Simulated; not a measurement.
# C2H2 + K: molecular dynamics

Aim: follow the two partners and see whether they stay together, part or react. The start is relaxed first. Runs: 150 steps of 0.25 fs under a Langevin thermostat at 100 K; 150 steps of 1 fs under a Nosé-Hoover thermostat at 300 K. SMILES of the start: [K+].C#C.

Method: RKS PBE0/def2-mTZVP.

## Step 1: The starting structure

Bond lengths: C2–C3 1.201 Å, C2–H4 1.058 Å, C3–H5 1.058 Å. Angles: C2–C3–H5 171.4°, C3–C2–H4 172.1°.

As a file:

```xyz
5

K     0.0479   -0.0604   -2.8720
C     0.4599   -0.3619    0.6916
C    -0.4901    0.3665    0.5973
H     1.2779   -0.9927    0.9187
H    -1.2956    1.0484    0.6644
```

## Step 2: Relaxing the start

Input file input.yaml:

```yaml
crystal:
  periodic: [false, false, false]
  atoms:
    - { symbol: K, position_ang: [0.0479, -0.0604, -2.872] }
    - { symbol: C, position_ang: [0.4599, -0.3619, 0.6916] }
    - { symbol: C, position_ang: [-0.4901, 0.3665, 0.5973] }
    - { symbol: H, position_ang: [1.2779, -0.9927, 0.9187] }
    - { symbol: H, position_ang: [-1.2956, 1.0484, 0.6644] }
total_charge: 1
basis:
  gaussian: { orbitals: def2-mTZVP }
hamiltonian:
  xc: pbe0
relax:
  f_tol: 0.02
  max_steps: 40
scf:
  lower_state_search: "off"
output:
  orbitals: {}
```

Command:

```
> dft run input.yaml --threads 1 --pin off --max-ram 2048MiB --backend cpu --events-out ev --progress --plain --runs-dir out
```

Standard output (excerpt; [...] marks lines left out):

```text
Warning: RAYON_NUM_THREADS=1 ignored (pool sized by the plan → 1); use --threads N
[...]
Functional definition: PBE0
[...]
689 factors; integrals over basis functions are off by at most 5.5e-4 eV
[...]
mean field -18417.67824359 eV, -676.8371915014 hartree, gradient 2.5e-6 eV, S^2 0.000000; 0 other end points of the search recorded, 0 dependent functions left out
[...]
reference -18417.67828088 eV, -676.8371928715 hartree; 16, 16 occupied and 46, 46 virtual orbitals, 689 factors
relax step   1: F+E_penalty+E_count = -18417.67824359 eV  Δ(F+E_penalty+E_count) = +0.000e0 eV  max|allowed force component| = 4.293e-1 eV/Å  Δτ_max = 0.0000 Å  (12 SCF iters, accepted)
[...]
relax step   4: F+E_penalty+E_count = -18417.72345361 eV  Δ(F+E_penalty+E_count) = -1.367e-3 eV  max|allowed force component| = 5.580e-2 eV/Å  Δτ_max = 0.0598 Å  (16 SCF iters, accepted)
[...]
relax step   5: F+E_penalty+E_count = -18417.72418854 eV  Δ(F+E_penalty+E_count) = -7.349e-4 eV  max|allowed force component| = 1.525e-2 eV/Å  Δτ_max = 0.0197 Å  (16 SCF iters, accepted)
Total energy: -18417.72422572 eV, -676.8388813132 hartree
Atom 0 at     0.083888    -0.087679    -2.585817 Å, force     0.000251    -0.000206    -0.001275 eV/Å
Atom 1 at     0.450738    -0.351334     0.631585 Å, force     0.015042    -0.011484    -0.005189 eV/Å
Atom 2 at    -0.489793     0.392143     0.574403 Å, force    -0.015250     0.011475    -0.005067 eV/Å
Atom 3 at     1.282461    -1.007923     0.768788 Å, force     0.005354    -0.004321     0.006200 eV/Å
Atom 4 at    -1.327294     1.054694     0.611041 Å, force    -0.005397     0.004536     0.005331 eV/Å
Dipole moment:     0.037153    -0.038797    -1.140393 e Å
Checks for a lower state left out: stability, starts, cluster_reference, orbital_swaps, neighbouring_geometries, increment
```

It took 7.5 s on 1 thread of Intel Xeon Platinum 8488C (Sapphire Rapids), shared host; peak memory 0.12 GiB.

The steps of the relaxation:

| step | energy from step 1 (eV) | largest force component (eV/Å) |
| --- | --- | --- |
| 1 | 0.0000 | 0.4293 |
| 2 | -0.0174 | 0.1388 |
| 3 | -0.0438 | 0.0963 |
| 4 | -0.0452 | 0.0558 |
| 5 | -0.0459 | 0.0152 |

Step 1 is the start.

After: Bond lengths: K1–C2 3.249 Å, K1–C3 3.248 Å, C2–C3 1.200 Å, C2–H4 1.069 Å, C3–H5 1.069 Å. Angles: K1–C2–C3 79.3°, K1–C2–H4 105.4°, C3–C2–H4 175.4°, C2–K1–C3 21.3°, K1–C3–C2 79.4°, K1–C3–H5 105.3°, C2–C3–H5 175.3°.

Pairs that crossed the distance rule for bonds on the way: came closer K1–C2, K1–C3.

## Step 3: Run 1

150 steps of 0.25 fs under a Langevin thermostat at 100 K, from the relaxed start.

Input file input.yaml:

```yaml
crystal:
  periodic: [false, false, false]
  atoms:
    - { symbol: K, position_ang: [0.083888, -0.087679, -2.585817] }
    - { symbol: C, position_ang: [0.450738, -0.351334, 0.631585] }
    - { symbol: C, position_ang: [-0.489793, 0.392143, 0.574403] }
    - { symbol: H, position_ang: [1.282461, -1.007923, 0.768788] }
    - { symbol: H, position_ang: [-1.327294, 1.054694, 0.611041] }
total_charge: 1
basis:
  gaussian: { orbitals: def2-mTZVP }
hamiltonian:
  xc: pbe0
md:
  timestep: 0.25
  n_steps: 150
  ensemble: nvt_langevin
  temperature: 100.0
  initial_velocities: maxwell_boltzmann
  seed: 734332
  friction: 0.01
scf:
  lower_state_search: "off"
```

Command:

```
> dft run input.yaml --threads 1 --pin off --max-ram 2048MiB --backend cpu --events-out ev --progress --plain --runs-dir out
```

Standard output (excerpt; [...] marks lines left out):

```text
Warning: RAYON_NUM_THREADS=1 ignored (pool sized by the plan → 1); use --threads N
[...]
[... 1 set-up line as earlier in the session ...]
[...]
690 factors; integrals over basis functions are off by at most 3.4e-4 eV
[...]
mean field -18417.72418889 eV, -676.8388799600 hartree, gradient 7.7e-6 eV, S^2 0.000000; 0 other end points of the search recorded, 0 dependent functions left out
[...]
reference -18417.72422607 eV, -676.8388813263 hartree; 16, 16 occupied and 46, 46 virtual orbitals, 690 factors
md step     0: t =     0.00 fs  T =    80.0 K  F+E_penalty+E_count = -18417.72418889 eV  E_kin = 0.051704 eV  (12 SCF iters)
[...]
md step    19: t =     4.75 fs  T =    75.0 K  F+E_penalty+E_count = -18417.71541509 eV  E_kin = 0.048447 eV  (11 SCF iters)
[...]
md step    38: t =     9.50 fs  T =    64.3 K  F+E_penalty+E_count = -18417.70201768 eV  E_kin = 0.041527 eV  (13 SCF iters)
[...]
md step    57: t =    14.25 fs  T =    73.7 K  F+E_penalty+E_count = -18417.70365477 eV  E_kin = 0.047628 eV  (12 SCF iters)
[...]
md step    74: t =    18.50 fs  T =    58.1 K  F+E_penalty+E_count = -18417.70622932 eV  E_kin = 0.037566 eV  (12 SCF iters)
md step    75: t =    18.75 fs  T =    62.5 K  F+E_penalty+E_count = -18417.70743121 eV  E_kin = 0.040397 eV  (12 SCF iters)
```

## Step 4: The log goes on: dynamics from the start

Output, continued (excerpt; [...] marks lines left out):

```text
md step    76: t =    19.00 fs  T =    65.4 K  F+E_penalty+E_count = -18417.70834822 eV  E_kin = 0.042294 eV  (12 SCF iters)
[...]
md step    94: t =    23.50 fs  T =    74.9 K  F+E_penalty+E_count = -18417.71047335 eV  E_kin = 0.048399 eV  (12 SCF iters)
[...]
md step   112: t =    28.00 fs  T =    72.9 K  F+E_penalty+E_count = -18417.70647893 eV  E_kin = 0.047132 eV  (13 SCF iters)
[...]
md step   130: t =    32.50 fs  T =    70.2 K  F+E_penalty+E_count = -18417.69876344 eV  E_kin = 0.045389 eV  (12 SCF iters)
[...]
md step   148: t =    37.00 fs  T =    61.6 K  F+E_penalty+E_count = -18417.69167567 eV  E_kin = 0.039841 eV  (13 SCF iters)
[...]
md step   149: t =    37.25 fs  T =    60.8 K  F+E_penalty+E_count = -18417.69185838 eV  E_kin = 0.039276 eV  (13 SCF iters)
[...]
md step   150: t =    37.50 fs  T =    64.9 K  F+E_penalty+E_count = -18417.69204939 eV  E_kin = 0.041941 eV  (12 SCF iters)
Total energy: -18417.69208671 eV, -676.8377002266 hartree
Atom 0 at     0.085872    -0.105052    -2.652039 Å, force     0.009963    -0.002726     0.094441 eV/Å
Atom 1 at     0.500438    -0.346685     0.679915 Å, force    -0.401584     0.039669     0.344705 eV/Å
Atom 2 at    -0.530165     0.279255     0.693217 Å, force    -0.088286     0.129566    -0.292079 eV/Å
Atom 3 at     1.360743    -0.948384     0.901376 Å, force    -0.029289     0.137082    -0.205925 eV/Å
Atom 4 at    -1.448270     0.855939     0.701262 Å, force     0.509196    -0.303591     0.058857 eV/Å
Dipole moment:     0.009669    -0.023718    -1.192847 e Å
Checks for a lower state left out: stability, starts, cluster_reference, orbital_swaps, neighbouring_geometries, increment
```

It took 4.2 min on 1 thread of Intel Xeon Platinum 8488C (Sapphire Rapids), shared host; peak memory 0.22 GiB.

## Step 5: Frames and traces

One step in 8; energies are changes from step 0:

| time (fs) | T (K) | potential energy change (meV/atom) | closest contact of the partners (Å) |
| --- | --- | --- | --- |
| 0.0 | 80 | 0.0 | 3.25 |
| 2.0 | 74 | 1.0 | 3.26 |
| 4.0 | 79 | 1.5 | 3.27 |
| 6.0 | 73 | 3.1 | 3.28 |
| 8.0 | 59 | 4.9 | 3.29 |
| 10.0 | 63 | 4.4 | 3.30 |
| 12.0 | 47 | 5.7 | 3.31 |
| 14.0 | 69 | 4.3 | 3.31 |
| 16.0 | 65 | 5.1 | 3.32 |
| 18.0 | 63 | 4.2 | 3.32 |
| 20.0 | 63 | 3.1 | 3.32 |
| 22.0 | 64 | 3.8 | 3.33 |
| 24.0 | 75 | 2.4 | 3.33 |
| 26.0 | 80 | 2.9 | 3.34 |
| 28.0 | 73 | 3.5 | 3.34 |
| 30.0 | 63 | 4.3 | 3.35 |
| 32.0 | 62 | 5.0 | 3.35 |
| 34.0 | 71 | 5.3 | 3.36 |
| 36.0 | 58 | 6.3 | 3.36 |
| 37.5 | 65 | 6.4 | 3.37 |

time (fs), T (K) and a bar:
```
      0.0         80 ##############################
      1.8         72 #######################
      3.2         77 ###########################
      5.0         76 ##########################
      6.5         71 #####################
      8.2         56 ########
      9.8         61 ############
     11.5         47 
     13.0         51 ####
     14.8         72 #######################
     16.2         60 ###########
     18.0         63 ##############
     19.5         68 ###################
     21.2         70 #####################
     22.8         66 #################
     24.5         78 ############################
     26.0         80 ##############################
     27.8         77 ###########################
     29.2         64 ###############
     31.0         55 #######
     32.5         70 #####################
     34.2         70 #####################
     35.8         60 ############
     37.5         65 ################
```

## Step 6: Snapshots as a file

Extended XYZ, with forces in eV/Å:

```xyz
5
time_fs=4.8 T=75 dE=0.0088
K     0.085   -0.089   -2.596   -0.011    0.003    0.017
C     0.450   -0.352    0.649   -0.049    0.185   -0.217
C    -0.500    0.383    0.589    0.227   -0.117    0.039
H     1.325   -0.965    0.711   -0.098   -0.041    0.130
H    -1.328    1.055    0.635   -0.069   -0.029    0.031
5
time_fs=9.5 T=64 dE=0.0222
K     0.086   -0.087   -2.608   -0.019    0.005    0.033
C     0.450   -0.357    0.660    0.166    0.121   -0.337
C    -0.504    0.369    0.603   -0.195    0.238    0.127
H     1.349   -0.933    0.674   -0.084   -0.124    0.196
H    -1.335    1.047    0.683    0.133   -0.240   -0.019
5
time_fs=14.0 T=69 dE=0.0215
K     0.086   -0.088   -2.614   -0.022    0.009    0.044
C     0.451   -0.353    0.667    0.351   -0.057   -0.324
C    -0.511    0.358    0.619    0.014    0.031    0.131
H     1.349   -0.927    0.681    0.004   -0.150    0.170
H    -1.343    1.004    0.732   -0.348    0.168   -0.021
5
time_fs=18.8 T=63 dE=0.0168
K     0.087   -0.089   -2.619   -0.022    0.012    0.057
C     0.460   -0.353    0.670    0.025    0.097   -0.256
C    -0.520    0.344    0.636   -0.246    0.182    0.278
H     1.354   -0.941    0.707   -0.113    0.002    0.096
H    -1.389    0.969    0.784    0.356   -0.293   -0.175
5
time_fs=23.5 T=75 dE=0.0137
K     0.087   -0.092   -2.627   -0.014    0.011    0.067
C     0.471   -0.350    0.674   -0.537    0.349   -0.093
C    -0.524    0.333    0.652    0.905   -0.665    0.115
H     1.343   -0.961    0.769   -0.006    0.034   -0.015
H    -1.398    0.913    0.794   -0.348    0.271   -0.073
5
time_fs=28.0 T=73 dE=0.0177
K     0.088   -0.095   -2.635   -0.004    0.008    0.080
C     0.477   -0.344    0.675    0.293   -0.356    0.100
C    -0.520    0.316    0.672   -0.816    0.458    0.048
H     1.324   -0.977    0.829    0.113    0.052   -0.102
H    -1.433    0.884    0.778    0.413   -0.163   -0.125
5
time_fs=32.8 T=74 dE=0.0256
K     0.087   -0.100   -2.644    0.005    0.003    0.087
C     0.487   -0.344    0.677    0.211   -0.365    0.256
C    -0.523    0.299    0.685    0.096   -0.081   -0.172
H     1.329   -0.975    0.876    0.066    0.122   -0.179
H    -1.424    0.848    0.743   -0.379    0.321    0.008
5
time_fs=37.5 T=65 dE=0.0321
K     0.086   -0.105   -2.652    0.010   -0.003    0.094
C     0.500   -0.347    0.680   -0.402    0.040    0.345
C    -0.530    0.279    0.693   -0.088    0.130   -0.292
H     1.361   -0.948    0.901   -0.029    0.137   -0.206
H    -1.448    0.856    0.701    0.509   -0.304    0.059
```

On run 1: Against a set 100 K the second half averages 68 K with a spread of 7 K; 4 meV/atom has gone into potential energy, and a thermostat that acts over some 100 fs has not made it up in 38 fs. The bonds all hold. The partners' closest contact goes from 3.25 to 3.37 Å; so short a run doesn't show whether they stay bound.

(Continued in part 2 of 2.)
